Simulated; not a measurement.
# Li3Al3Mo: a trial structure relaxed, part 3 of 3

Aim: relax a trial structure of Li3Al3Mo and see where it ends.

DFT PBE, scalar-relativistic, plane waves, PAW. The steps go on from the part before.

## Step 4: Spin check on a coarse mesh

input.yaml reads:

```yaml
crystal:
  lattice:
    - [2.8661385331, 0.0, 0.0]
    - [-1.4330692665, 2.4821487804, 0.0]
    - [0.0, 0.0, 16.2185485532]
  atoms:
    - { symbol: Li, position: [0.3333333333, 0.6666666667, 0.1383680894] }
    - { symbol: Li, position: [0.6666666667, 0.3333333333, 0.3035998462] }
    - { symbol: Li, position: [0.3333333333, 0.6666666667, 0.8614726988] }
    - { symbol: Al, position: [0.0, 0.0, 0.0041951565] }
    - { symbol: Al, position: [0.3333333333, 0.6666666667, 0.5838391245] }
    - { symbol: Al, position: [0.6666666667, 0.3333333333, 0.7236727479] }
    - { symbol: Mo, position: [0.0, 0.0, 0.4509255268], spin: 1.0 }
basis:
  ecutwfc: 420
kpoints:
  mp_grid: { grid: [6, 6, 1] }
hamiltonian:
  xc: pbe
scf:
  occupations: { method: gaussian, width: 0.1 }
  lower_state_search: "off"
output:
  forces: true
  stress: true
  eigenvalues: true
  populations: true
magnetization:
  spin_polarized: true
```

Started as:

```bash
$ dft run input.yaml --threads 1 --pin off --max-ram 2560MiB --backend cpu --events-out ev --progress --plain --runs-dir out
```

Output, shortened:

```text
[...]
SCF converged after 23 iterations
Magnetization: 0.0010 μB (16.0005 up, 15.9995 down)
Absolute magnetization: 0.0010 μB (∫|ρ↑−ρ↓|, with the PAW one-centre terms)
Spin contamination: 0.0000 ħ² per cell (⟨S²⟩ above its minimum at these occupations)
[...]
Free energy (F): -7182.197840 eV
[...]
E sigma→0 (E₀):  -7182.182562 eV
Entropy (-TS):   -0.030554 eV (-4.365 meV/atom)
Fermi energy:    6.659578 eV
[...]
  P = ⅓ Tr σ = -0.0747 GPa (-0.747 kbar)
--- Band table (eV; the first three rows and the last of 14) ---
[... band rows left out ...]
[...]
--- Löwdin populations: 7 sites ---
  site symbol       q [e]    m [muB]
     0     Li      2.5646     0.0001
     1     Li      2.6588     0.0002
     2     Li      2.3624     0.0000
     3     Al      3.6050     0.0001
     4     Al      2.9253     0.0000
     5     Al      3.2940     0.0001
     6     Mo     14.1394     0.0004
  spilling = 0.014078 (of n_electrons = 32.000000)
```

It took 13 s on 1 thread of Intel Xeon at 2.70GHz, shared host; peak memory 0.37 GiB.

Per atom:

| atom | Löwdin electrons |
| --- | --- |
| Li1 | 2.56 |
| Li2 | 2.66 |
| Li3 | 2.36 |
| Al4 | 3.61 |
| Al5 | 2.93 |
| Al6 | 3.29 |
| Mo7 | 14.14 |

The Löwdin counts miss 0.45 of the 32 electrons, which the atomic orbitals do not span, so they are no charges.

The same cell is solved with trial moments on Mo. The largest site moment that stays is 0.00 μB and the cell's total 0.00 μB. The workflow keeps spin only above 0.25 μB on a site, so the next run goes without spin.

## Step 5: Final relaxation

The end of the coarse run is made exact in the group found at a tolerance of 0.06 Å and reduced to its primitive cell.

input.yaml, as its differences from that of step 4:

```diff
@@ -12,3 +12,3 @@
     - { symbol: Al, position: [0.6666666667, 0.3333333333, 0.7236727479] }
-    - { symbol: Mo, position: [0.0, 0.0, 0.4509255268], spin: 1.0 }
+    - { symbol: Mo, position: [0.0, 0.0, 0.4509255268] }
 basis:
@@ -16,3 +16,3 @@
 kpoints:
-  mp_grid: { grid: [6, 6, 1] }
+  mp_grid: { grid: [18, 18, 4] }
 hamiltonian:
@@ -21,3 +21,2 @@
   occupations: { method: gaussian, width: 0.1 }
-  lower_state_search: "off"
 output:
@@ -26,4 +25,10 @@
   eigenvalues: true
-  populations: true
-magnetization:
-  spin_polarized: true
+  write_density: true
+  write_potential: true
+  elf: true
+  volumetric_format: npy
+relax:
+  adjacent_minimum: "off"
+  f_tol: 0.01
+  max_steps: 80
+  cell: { stress_tol: 0.05 }
```

Started as:

```bash
$ dft run input.yaml --threads 1 --pin off --max-ram 2560MiB --backend cpu --events-out ev --progress --plain --runs-dir out
```

Output:

```text
Warning: RAYON_NUM_THREADS=1 ignored (pool sized by the plan → 1); use --threads N
Engine: dft, x86_64-unknown-linux-gnu
Pseudopotentials: kind: paw
Pseudopotential: Li, paw, valence charge 3, recommended cutoff 420 eV (normal), Li.paw
Pseudopotential: Al, paw, valence charge 3, recommended cutoff 420 eV (normal), Al.paw
Pseudopotential: Mo, paw, valence charge 14, recommended cutoff 420 eV (normal), Mo.paw
Functional definition: PBE
  parameter kappa = 0.804
  parameter beta = 0.06672455060314922
  exchange = pbe_x(kappa = kappa, mu = beta*pi^2/3)
  correlation = pbe_c(beta = beta)
Crystal: 7 atoms, lattice volume = 115.382 Å³
Basis set: ecut = 420 eV, 2251 PW (Γ), exchange–correlation on 40×40×240 points (8 copies of the dense FFT grid, shifted against one another)
Bands: 23, of which v1, the nominal top of the filled ones, is band 16 counted from 1 (15 counted from 0)
Symmetry: 6 space group operations
Space group: P3m1 (ITA 156), of the structure as read, at distance tolerance 4.9e-5 Å
k-points: 138 of 1296 (time reversal used)
Non-local potential: Li, projectors of the file, l = 0: 3, l = 1: 2, l = 2: 1
Non-local potential: Al, projectors of the file, l = 0: 2, l = 1: 2, l = 2: 1
Non-local potential: Mo, projectors of the file, l = 0: 3, l = 1: 2, l = 2: 2, l = 3: 1
PAW form: soft (Blöchl's): semilocal exchange-correlation on the pseudo side does not see the compensation charge
PAW one-centre angular grid: Li, 110 points (default); XC on 64 Gauss nodes
PAW one-centre angular grid: Al, 110 points (default); XC on 64 Gauss nodes
PAW one-centre angular grid: Mo, 590 points (default); XC on 64 Gauss nodes
Initial density: superposition of atomic densities (neutral atoms: chi_scale 0, normalization atom), corrected by the library's trained network
Initial wavefunctions: pseudopotential atomic-orbital guess
Functional: x = pbe(κ = 0.804, μ = 0.2195149727645171), c = pbe(β = 0.06672455060314922)
SCF iter   1: F=—  HF=-7182.409505 eV  |F-HF|=—  |Δ(HF+E_count)|=         —  Δρ=1.01e-2  dr2=3.43e0  ethr=1.77e-3  ⟨swp⟩=7.0  Hψ=16968  notcnv=0
preconditioner: auto → Kerker (q_TF=auto, 2.203 Å⁻¹)  [metal: Δε(μ)=0.008 eV  Ē_g=5.359 eV  σ=0.100 eV  W_gap=0.05  n_scr=10 (ndim 8)  ℏωp=14.7 eV  f_vac=0.000  D(μ)=3.24/eV (n_scr^D=10)]
SCF iter   2: F=—  HF=-7182.348679 eV  |F-HF|=—  |Δ(HF+E_count)|=   6.08e-2  Δρ=5.59e-3  dr2=1.27e0  ethr=1.77e-3  ⟨swp⟩=1.0  Hψ=4278  notcnv=0
SCF iter   3: F=—  HF=-7182.314835 eV  |F-HF|=—  |Δ(HF+E_count)|=   3.38e-2  Δρ=1.28e-3  dr2=1.12e-2  ethr=1.77e-3  ⟨swp⟩=1.0  Hψ=2943  notcnv=0
SCF iter   4: F=—  HF=-7182.314091 eV  |F-HF|=—  |Δ(HF+E_count)|=   7.44e-4  Δρ=3.79e-4  dr2=3.16e-3  ethr=3.50e-5  ⟨swp⟩=1.0  Hψ=4251  notcnv=0  defer=20
SCF iter   5: F=—  HF=-7182.313974 eV  |F-HF|=—  |Δ(HF+E_count)|=   1.16e-4  Δρ=1.04e-4  dr2=2.33e-4  ethr=9.86e-6  ⟨swp⟩=1.0  Hψ=2951  notcnv=0  defer=20
SCF iter   6: F=—  HF=-7182.313964 eV  |F-HF|=—  |Δ(HF+E_count)|=   1.03e-5  Δρ=2.53e-5  dr2=3.29e-6  ethr=7.28e-7  ⟨swp⟩=1.0  Hψ=2951  notcnv=0  defer=20
SCF iter   7: F=—  HF=-7182.313977 eV  |F-HF|=—  |Δ(HF+E_count)|=   1.33e-5  Δρ=6.01e-6  dr2=3.57e-7  ethr=1.03e-8  ⟨swp⟩=2.2  Hψ=3607  notcnv=0  defer=23
SCF iter   8: F=-7182.313977 eV  HF=-7182.313977 eV  |F-HF|=1.72e-9  |Δ(HF+E_count)|=   2.34e-8  Δρ=1.18e-6  dr2=3.76e-9  ethr=3.13e-10  ⟨swp⟩=12.0  Hψ=18486  notcnv=0
SCF 1 converged in 8 iterations: F = -7182.313977 eV  dr2 = 3.76e-9
relax step   1: F+E_penalty+E_count = -7182.31397743 eV  Δ(F+E_penalty+E_count) = +0.000e0 eV  max|allowed force component| = 3.245e-1 eV/Å  Δτ_max = 0.0000 Å  P = -0.416 GPa  Ω = 115.382 Å³  (8 SCF iters, dr2 threshold 1.00e-7 eV, accepted)
Crystal: 7 atoms, lattice volume = 113.100 Å³
Basis set: ecut = 420 eV, 2215 PW (Γ), exchange–correlation on 40×40×240 points (8 copies of the dense FFT grid, shifted against one another)
Initial density: handed on by an earlier stage of this run
Initial wavefunctions: those handed on with the density
SCF iter   1: F=—  HF=-7182.473230 eV  |F-HF|=—  |Δ(HF+E_count)|=         —  Δρ=1.19e-2  dr2=1.65e0  ethr=3.10e-3  ⟨swp⟩=7.5  Hψ=15856  notcnv=0
preconditioner: auto → Kerker (q_TF=auto, 2.211 Å⁻¹)  [metal: Δε(μ)=0.011 eV  Ē_g=5.377 eV  σ=0.100 eV  W_gap=0.06  n_scr=10 (ndim 8)  ℏωp=14.8 eV  f_vac=0.000  D(μ)=3.18/eV (n_scr^D=10)]
SCF iter   2: F=—  HF=-7182.381618 eV  |F-HF|=—  |Δ(HF+E_count)|=   9.16e-2  Δρ=6.32e-3  dr2=4.96e-1  ethr=3.10e-3  ⟨swp⟩=1.0  Hψ=4278  notcnv=0
SCF iter   3: F=—  HF=-7182.333450 eV  |F-HF|=—  |Δ(HF+E_count)|=   4.82e-2  Δρ=1.21e-3  dr2=2.12e-2  ethr=1.55e-3  ⟨swp⟩=1.5  Hψ=3061  notcnv=0  defer=1
SCF iter   4: F=—  HF=-7182.331718 eV  |F-HF|=—  |Δ(HF+E_count)|=   1.73e-3  Δρ=3.03e-4  dr2=5.79e-4  ethr=6.62e-5  ⟨swp⟩=1.0  Hψ=3117  notcnv=0  defer=27
SCF iter   5: F=—  HF=-7182.331690 eV  |F-HF|=—  |Δ(HF+E_count)|=   2.83e-5  Δρ=8.23e-5  dr2=2.02e-5  ethr=1.81e-6  ⟨swp⟩=1.6  Hψ=3211  notcnv=0  defer=165
SCF iter   6: F=—  HF=-7182.331690 eV  |F-HF|=—  |Δ(HF+E_count)|=   4.39e-9  Δρ=2.40e-5  dr2=1.64e-6  ethr=6.30e-8  ⟨swp⟩=1.5  Hψ=3306  notcnv=0  defer=169
SCF iter   7: F=-7182.331690 eV  HF=-7182.331690 eV  |F-HF|=6.77e-8  |Δ(HF+E_count)|=   1.37e-7  Δρ=5.34e-6  dr2=1.04e-7  ethr=2.19e-9  ⟨swp⟩=13.0  Hψ=21288  notcnv=0
SCF 2 converged in 7 iterations: F = -7182.331690 eV  dr2 = 1.04e-7
  Residual-converged pass: ⟨swp⟩=1.0  Hψ=3726  notcnv=0  max |occ|·‖R‖ = 7.1e-9 eV (tolerance 1.0e-8 eV)  dr2=1.04e-7  dr2_onsite=1.54e-9  max |Δocc| = 5.7e-11
relax step   2: F+E_penalty+E_count = -7182.33168987 eV  Δ(F+E_penalty+E_count) = -1.771e-2 eV  max|allowed force component| = 2.175e-1 eV/Å  Δτ_max = 0.1914 Å  P = +0.673 GPa  Ω = 113.100 Å³  energy of the carried Pulay correction = +5.118e-4 eV  (7 SCF iters, dr2 threshold 7.00e-7 eV, accepted)
Crystal: 7 atoms, lattice volume = 114.543 Å³
Basis set: ecut = 420 eV, 2263 PW (Γ), exchange–correlation on 40×40×240 points (8 copies of the dense FFT grid, shifted against one another)
iter 1 solved again at ethr=2.93e-3 eV; its pass at ethr=3.10e-3 eV (dr2=9.37e-1 eV) is discarded
SCF iter   1: F=—  HF=-7182.405854 eV  |F-HF|=—  |Δ(HF+E_count)|=         —  Δρ=7.34e-3  dr2=8.68e-1  ethr=2.93e-3  ⟨swp⟩=1.0  Hψ=18711  notcnv=0
preconditioner: auto → Kerker (q_TF=auto, 2.206 Å⁻¹)  [metal: Δε(μ)=0.010 eV  Ē_g=5.391 eV  σ=0.100 eV  W_gap=0.06  n_scr=10 (ndim 8)  ℏωp=14.7 eV  f_vac=0.000  D(μ)=3.33/eV (n_scr^D=12)]
SCF iter   2: F=—  HF=-7182.373498 eV  |F-HF|=—  |Δ(HF+E_count)|=   3.24e-2  Δρ=3.80e-3  dr2=2.63e-1  ethr=2.71e-3  ⟨swp⟩=1.0  Hψ=3174  notcnv=0
SCF iter   3: F=—  HF=-7182.356640 eV  |F-HF|=—  |Δ(HF+E_count)|=   1.69e-2  Δρ=6.97e-4  dr2=7.97e-3  ethr=8.23e-4  ⟨swp⟩=1.0  Hψ=3174  notcnv=0
SCF iter   4: F=—  HF=-7182.355933 eV  |F-HF|=—  |Δ(HF+E_count)|=   7.07e-4  Δρ=2.01e-4  dr2=1.29e-4  ethr=2.49e-5  ⟨swp⟩=1.0  Hψ=3534  notcnv=0
SCF iter   5: F=—  HF=-7182.355934 eV  |F-HF|=—  |Δ(HF+E_count)|=   1.02e-6  Δρ=5.27e-5  dr2=7.39e-6  ethr=4.04e-7  ⟨swp⟩=1.8  Hψ=3494  notcnv=0
SCF iter   6: F=—  HF=-7182.355933 eV  |F-HF|=—  |Δ(HF+E_count)|=   5.30e-7  Δρ=1.68e-5  dr2=1.03e-6  ethr=2.19e-9  ⟨swp⟩=10.9  Hψ=22378  notcnv=0
SCF iter   7: F=-7182.355933 eV  HF=-7182.355933 eV  |F-HF|=8.23e-9  |Δ(HF+E_count)|=   1.23e-7  Δρ=3.45e-6  dr2=2.25e-8  ethr=2.19e-9  ⟨swp⟩=7.4  Hψ=16256  notcnv=0
the search or the solves at the SCF's close seem to have found levels that the self-consistency loop had missed (the run counts 2). By its estimate they hold under 1e-12 electrons; where the run keeps them, the occupations were computed again with them
SCF 3 converged in 7 iterations: F = -7182.355933 eV  dr2 = 2.25e-8
relax step   3: F+E_penalty+E_count = -7182.35593302 eV  Δ(F+E_penalty+E_count) = -2.424e-2 eV  max|allowed force component| = 2.598e-2 eV/Å  Δτ_max = 0.0895 Å  P = -0.020 GPa  Ω = 114.543 Å³  energy of the carried Pulay correction = +1.869e-4 eV  (7 SCF iters, dr2 threshold 7.00e-7 eV, accepted)
Crystal: 7 atoms, lattice volume = 114.518 Å³
iter 1 solved again at ethr=8.35e-5 eV; its pass at ethr=3.10e-3 eV (dr2=2.67e-2 eV) is discarded
SCF iter   1: F=—  HF=-7182.356914 eV  |F-HF|=—  |Δ(HF+E_count)|=         —  Δρ=9.44e-4  dr2=2.68e-2  ethr=8.35e-5  ⟨swp⟩=1.0  Hψ=15479  notcnv=0
preconditioner: auto → Kerker (q_TF=auto, 2.206 Å⁻¹)  [metal: Δε(μ)=0.008 eV  Ē_g=5.363 eV  σ=0.100 eV  W_gap=0.05  n_scr=10 (ndim 8)  ℏωp=14.7 eV  f_vac=0.000  D(μ)=3.74/eV (n_scr^D=12)]
SCF iter   2: F=—  HF=-7182.356369 eV  |F-HF|=—  |Δ(HF+E_count)|=   5.45e-4  Δρ=4.71e-4  dr2=8.27e-3  ethr=8.35e-5  ⟨swp⟩=1.0  Hψ=3174  notcnv=0
SCF iter   3: F=—  HF=-7182.356107 eV  |F-HF|=—  |Δ(HF+E_count)|=   2.62e-4  Δρ=6.77e-5  dr2=1.10e-4  ethr=2.59e-5  ⟨swp⟩=1.0  Hψ=3174  notcnv=0
SCF iter   4: F=—  HF=-7182.356100 eV  |F-HF|=—  |Δ(HF+E_count)|=   6.17e-6  Δρ=1.78e-5  dr2=1.57e-6  ethr=3.44e-7  ⟨swp⟩=1.0  Hψ=3174  notcnv=0
SCF iter   5: F=—  HF=-7182.356118 eV  |F-HF|=—  |Δ(HF+E_count)|=   1.81e-5  Δρ=3.87e-6  dr2=1.38e-7  ethr=4.91e-9  ⟨swp⟩=2.1  Hψ=4132  notcnv=0
SCF iter   6: F=-7182.356118 eV  HF=-7182.356118 eV  |F-HF|=1.44e-9  |Δ(HF+E_count)|=   3.16e-9  Δρ=8.71e-7  dr2=2.48e-9  ethr=1.32e-10  ⟨swp⟩=7.6  Hψ=15722  notcnv=0
SCF 4 converged in 6 iterations: F = -7182.356118 eV  dr2 = 2.48e-9
relax step   4: F+E_penalty+E_count = -7182.35611849 eV  Δ(F+E_penalty+E_count) = -1.855e-4 eV  max|allowed force component| = 8.818e-3 eV/Å  Δτ_max = 0.0108 Å  P = -0.026 GPa  Ω = 114.518 Å³  energy of the carried Pulay correction = +1.927e-4 eV  (6 SCF iters, dr2 threshold 4.22e-8 eV, accepted)
Initial wavefunctions: pseudopotential atomic-orbital guess (no wavefunctions were taken with the density)
iter 1 solved again at ethr=2.77e-6 eV; its pass at ethr=3.10e-3 eV (dr2=8.87e-4 eV) is discarded
SCF iter   1: F=—  HF=-7182.355948 eV  |F-HF|=—  |Δ(HF+E_count)|=         —  Δρ=5.06e-5  dr2=1.68e-7  ethr=2.77e-6  ⟨swp⟩=2.2  Hψ=22345  notcnv=0
eigensolver tolerance schedule: the retry pair's looser diagonalisation over-reported the residual by 5287.40 of it (diagonalisation noise at an unbounded share of the residual, at the tolerance the schedule requests for it); recorded, not acted on — ethr = c·dr2/N_el stays at c = 1.0e-1
preconditioner: auto → Kerker (q_TF=auto, 2.206 Å⁻¹)  [metal: Δε(μ)=0.008 eV  Ē_g=5.365 eV  σ=0.100 eV  W_gap=0.04  n_scr=10 (ndim 8)  ℏωp=14.7 eV  f_vac=0.000  D(μ)=3.69/eV (n_scr^D=12)]
SCF iter   2: F=—  HF=-7182.355976 eV  |F-HF|=—  |Δ(HF+E_count)|=   2.81e-5  Δρ=2.58e-5  dr2=3.30e-8  ethr=5.24e-10  ⟨swp⟩=2.9  Hψ=5914  notcnv=0
SCF iter   3: F=—  HF=-7182.355979 eV  |F-HF|=—  |Δ(HF+E_count)|=   2.91e-6  Δρ=6.44e-6  dr2=3.33e-9  ethr=1.03e-10  ⟨swp⟩=2.7  Hψ=5513  notcnv=0
SCF iter   4: F=—  HF=-7182.355979 eV  |F-HF|=—  |Δ(HF+E_count)|=   1.86e-7  Δρ=7.98e-7  dr2=4.95e-10  ethr=1.04e-11  ⟨swp⟩=2.6  Hψ=5083  notcnv=0
SCF iter   5: F=—  HF=-7182.355979 eV  |F-HF|=—  |Δ(HF+E_count)|=   2.28e-9  Δρ=1.54e-7  dr2=1.02e-10  ethr=1.55e-12  ⟨swp⟩=1.0  Hψ=3174  notcnv=0
SCF iter   6: F=-7182.355979 eV  HF=-7182.355979 eV  |F-HF|=1.46e-11  |Δ(HF+E_count)|=  1.82e-12  Δρ=5.89e-8  dr2=1.26e-11  ethr=1.00e-12  ⟨swp⟩=5.2  Hψ=11692  notcnv=0
SCF 5 converged in 6 iterations: F = -7182.355979 eV  dr2 = 1.26e-11
relax step   5: F+E_penalty+E_count = -7182.35597914 eV  Δ(F+E_penalty+E_count) = +1.394e-4 eV  max|allowed force component| = 8.830e-3 eV/Å  Δτ_max = 0.0000 Å  P = -0.028 GPa  Ω = 114.518 Å³  stress off target by 3.29e-2 GPa  SCF on the basis re-selected at this cell (its energy is not comparable with the rows above)  (6 SCF iters)
basis re-selected at this cell: Δ(F+E_penalty+E_count) = +1.394e-4 eV, ΔP = -0.001 GPa vs the last step (what re-selecting the basis moved, of the pressure what is left beyond the Pulay correction that the steps carried, after the strain that the cell walked since its last selection, with what the two solves' SCF thresholds leave and, on support functions, any second-order correction that the steps lacked; it is no measure of the basis error at this ecutwfc). This SCF's stress stands 3.29e-2 GPa from its target on what of the cell is left free (relax.cell.stress_tol is 5.00e-2 GPa) and its largest allowed force component is 8.83e-3 eV/Å (relax.f_tol is 1.00e-2 eV/Å): within both
SCF converged after 6 iterations
Free energy (F): -7182.355979 eV
Harris-Foulkes:  -7182.355979 eV  (|F-HF|=1.46e-11)
Internal energy: -7182.337506 eV  (E = F + TS)
E sigma→0 (E₀):  -7182.346742 eV
Entropy (-TS):   -0.018473 eV (-2.639 meV/atom)
Fermi energy:    6.920838 eV
--- Per-component energies (eV) ---
  E_band       = -441.777697
  E_kinetic    = 573.047025
  E_local      = -4763.180439  (includes V_loc(G=0)·N_el)
  E_nonlocal   = 75.647911
  E_hartree    = 2110.399529
  E_xc         = -332.946243
  E_vxc        = -354.766146  (∫ρ·V_xc dr)
  E_paw        = -4666.746104  (= ΣΔE_a)
  E_vpaw       = -193.324998  (= ΣTr[D̂ρ^β])
  E_aug_tail   = 0.000087  (compensation charges beyond the density's cutoff)
  E_ewald      = -178.559272
  E_smearing   = -0.018473  (= −TS)
  E_closure    = -0.000000  (closes the sum)
  Σ components = -7182.355979   (vs F -7182.355979, Δ=0.00e0)
--- Forces (eV/Å), atoms counted from 1 ---
  atom   1  Li     0.00000000     0.00000000     0.00021841
  atom   2  Li     0.00000000    -0.00000000     0.00506089
  atom   3  Li    -0.00000000    -0.00000000     0.00071544
  atom   4  Al    -0.00000000    -0.00000000     0.00174829
  atom   5  Al     0.00000000     0.00000000     0.00157463
  atom   6  Al    -0.00000000     0.00000000    -0.00048827
  atom   7  Mo    -0.00000000     0.00000000    -0.00883041
  max |Σ_I F_I| component: 1.03e-6 eV/Å
--- Stress (GPa, compression-positive) ---
       -0.032914      -0.000000      -0.000000
       -0.000000      -0.032914      -0.000000
       -0.000000      -0.000000      -0.016725
  P = ⅓ Tr σ = -0.0275 GPa (-0.275 kbar)
--- Band table (eV; the first three rows and the last of 138) ---
  k-point 0: bands = ["-53.8468", "-39.2241", "-39.1474", "-38.9851", "-28.0421", "-27.3337", "-27.3337", "-3.5111", "-1.7863", "-0.9147", "1.8335", "3.0812", "3.8750", "4.2754", "5.5657", "6.6065", "6.6065", "8.0875", "8.9012", "8.9012", "9.6463", "12.8466", "14.0012"]
  k-point 1: bands = ["-53.8468", "-39.2241", "-39.1474", "-38.9851", "-28.0421", "-27.3337", "-27.3337", "-3.5111", "-1.7864", "-0.9145", "1.8287", "3.1130", "3.8528", "4.2322", "5.6434", "6.6065", "6.6065", "7.9523", "8.9012", "8.9012", "9.8346", "12.4992", "14.3970"]
  k-point 2: bands = ["-53.8468", "-39.2241", "-39.1474", "-38.9851", "-28.0421", "-27.3337", "-27.3337", "-3.5111", "-1.7864", "-0.9144", "1.8239", "3.1480", "3.8246", "4.1952", "5.7208", "6.6065", "6.6065", "7.8293", "8.9012", "8.9012", "10.0240", "12.2197", "14.7467"]
  k-point 137: bands = ["-53.6857", "-39.1913", "-39.1151", "-38.9530", "-28.0099", "-28.0056", "-27.8704", "3.6683", "3.6723", "4.1434", "4.8153", "5.5508", "5.7853", "5.7859", "5.8244", "5.8566", "5.9414", "6.4497", "7.7214", "8.0845", "8.9944", "9.1462", "9.8413"]
--- Relaxed structure (4 steps of the walk, 4 accepted, 1 SCFs on fresh bases) ---
  F+E_penalty+E_count = -7182.35597914 eV   max|allowed force component| = 8.830e-3 eV/Å   (the final SCF, on the basis selected at the relaxed cell)
  cell:  # Å, volume = 114.5176 Å³
    - [2.8360242285563357, -2.8564161831105133e-11, -3.2317699923688974e-19]
    - [-1.4180121142534305, 2.4560690276922337, -6.018098214667788e-20]
    - [-1.8287538417780434e-18, -1.4490586285397653e-18, 16.440759469255678]
  atoms:
    - { symbol: Li, position: [0.33333333333333354, 0.6666666666666669, 0.14458198806981157] }
    - { symbol: Li, position: [0.6666666666666669, 0.3333333333333335, 0.30194785211348985] }
    - { symbol: Li, position: [0.33333333333333354, 0.6666666666666669, 0.8609091163878764] }
    - { symbol: Al, position: [7.401486830888511e-17, 1.4848034838529244e-17, 0.003619325420018898] }
    - { symbol: Al, position: [0.33333333333333354, 0.6666666666666669, 0.5826672136154607] }
    - { symbol: Al, position: [0.6666666666666669, 0.3333333333333335, 0.7223280244508685] }
    - { symbol: Mo, position: [7.401486830888671e-17, 1.4917146528658203e-17, 0.45001967004247395] }
```

It took 3.4 min on 1 thread of Intel Xeon at 2.70GHz, shared host; peak memory 0.63 GiB.

Relaxation path:

```
step  E - E(step 1) (eV/cell)  largest force component (eV/Å)  pressure (GPa)  volume (Å³)
   1                   0.0000                          0.3245           -0.42       115.38
   2                  -0.0177                          0.2175            0.67       113.10
   3                  -0.0420                          0.0260           -0.02       114.54
   4                  -0.0421                          0.0088           -0.03       114.52
   5                  -0.0420                          0.0088           -0.03       114.52
```

Step 1 is the start. Step 5 repeats the geometry before it on a plane-wave basis chosen anew for that cell, so its energy need not be comparable with the rows above.

|  | before | after | change |
| --- | --- | --- | --- |
| a (Å) | 2.866 | 2.836 | -1.1 % |
| b (Å) | 2.866 | 2.836 | -1.1 % |
| c (Å) | 16.219 | 16.441 | +1.4 % |
| volume (Å³/atom) | 16.48 | 16.36 | -0.7 % |
| shortest distance (Å) | 2.718 | 2.727 | +0.4 % |
| space group (0.01 Å) | P3m1 | P3m1 | same |

The run keeps the 6 symmetry operations of the start, so it could not have lowered the symmetry.

Density in a lattice plane of the grid's cell (edges 2.84 and 16.44 Å, at 0.667 of the third edge), which holds Li and Al.

Ten even steps from ' ' (0.06 e/Å³) to '@' (8.33 e/Å³):
```
            
            
  ..%%..    
            
            
            
            
            
            
            
          ..
            
            
            
            
            
  ..@@..    
            
            
            
```
Columns run along the first of these edges and rows up along the second, over one cell in 6 and 20 even steps from the bottom left corner. Atoms in the plane (fractional): Li at (0.33, 0.14), Li at (0.33, 0.86), Al at (0.33, 0.58).

ELF in the same plane.

Values, 12 rows by 6 columns:
```
0.50 0.19 0.10 0.19 0.50 0.59
0.14 0.11 0.60 0.11 0.14 0.40
0.67 0.60 0.53 0.60 0.67 0.65
0.57 0.61 0.62 0.61 0.57 0.53
0.51 0.05 0.22 0.05 0.51 0.54
0.21 0.46 0.63 0.46 0.21 0.16
0.21 0.31 0.48 0.31 0.21 0.27
0.20 0.46 0.54 0.46 0.20 0.10
0.45 0.57 0.60 0.57 0.45 0.35
0.09 0.25 0.88 0.25 0.09 0.47
0.54 0.27 0.14 0.27 0.54 0.62
0.62 0.66 0.61 0.66 0.61 0.46
```
Columns run along the first of these edges and rows up along the second, over one cell in 6 and 12 even steps from the bottom left corner. Atoms in the plane (fractional): Li at (0.33, 0.14), Li at (0.33, 0.86), Al at (0.33, 0.58).

Both are smooth fields of the valence electrons: close to the nuclei they are not physical.

The highest ELF values outside the cores: 0.83 beside Al, off the lines to its neighbours, 1.1 Å from Al; 0.76 between the atoms, 2.0 Å from Li; 0.67 on the Al–Al line, 1.1 Å from Al.

## Step 6: Outcome

The summary covers parts 1 to 3. Changes of volume or cell count from the first structure of part 1.

| quantity | value |
| --- | --- |
| symmetry at the end (tolerance 0.05 Å) | space group P3m1 (No. 156) |
| conventional cell | a = 2.836 Å, b = 2.836 Å, c = 16.441 Å, α = 90.00°, β = 90.00°, γ = 120.00° |
| volume | 16.36 Å³/atom |
| energy over the elements | +0.04 eV/atom |
| gap on the mesh | none (metal) |

In words: The space group P3m1 (No. 156) is kept, and the volume per atom shrinks by 10.8 % from the first guess. The formation energy of this structure is too near zero to say whether it is bound against the elements. No finished test with a distortion of lower symmetry is shown, so the end may be a saddle point. Other magnetic orders were not searched.
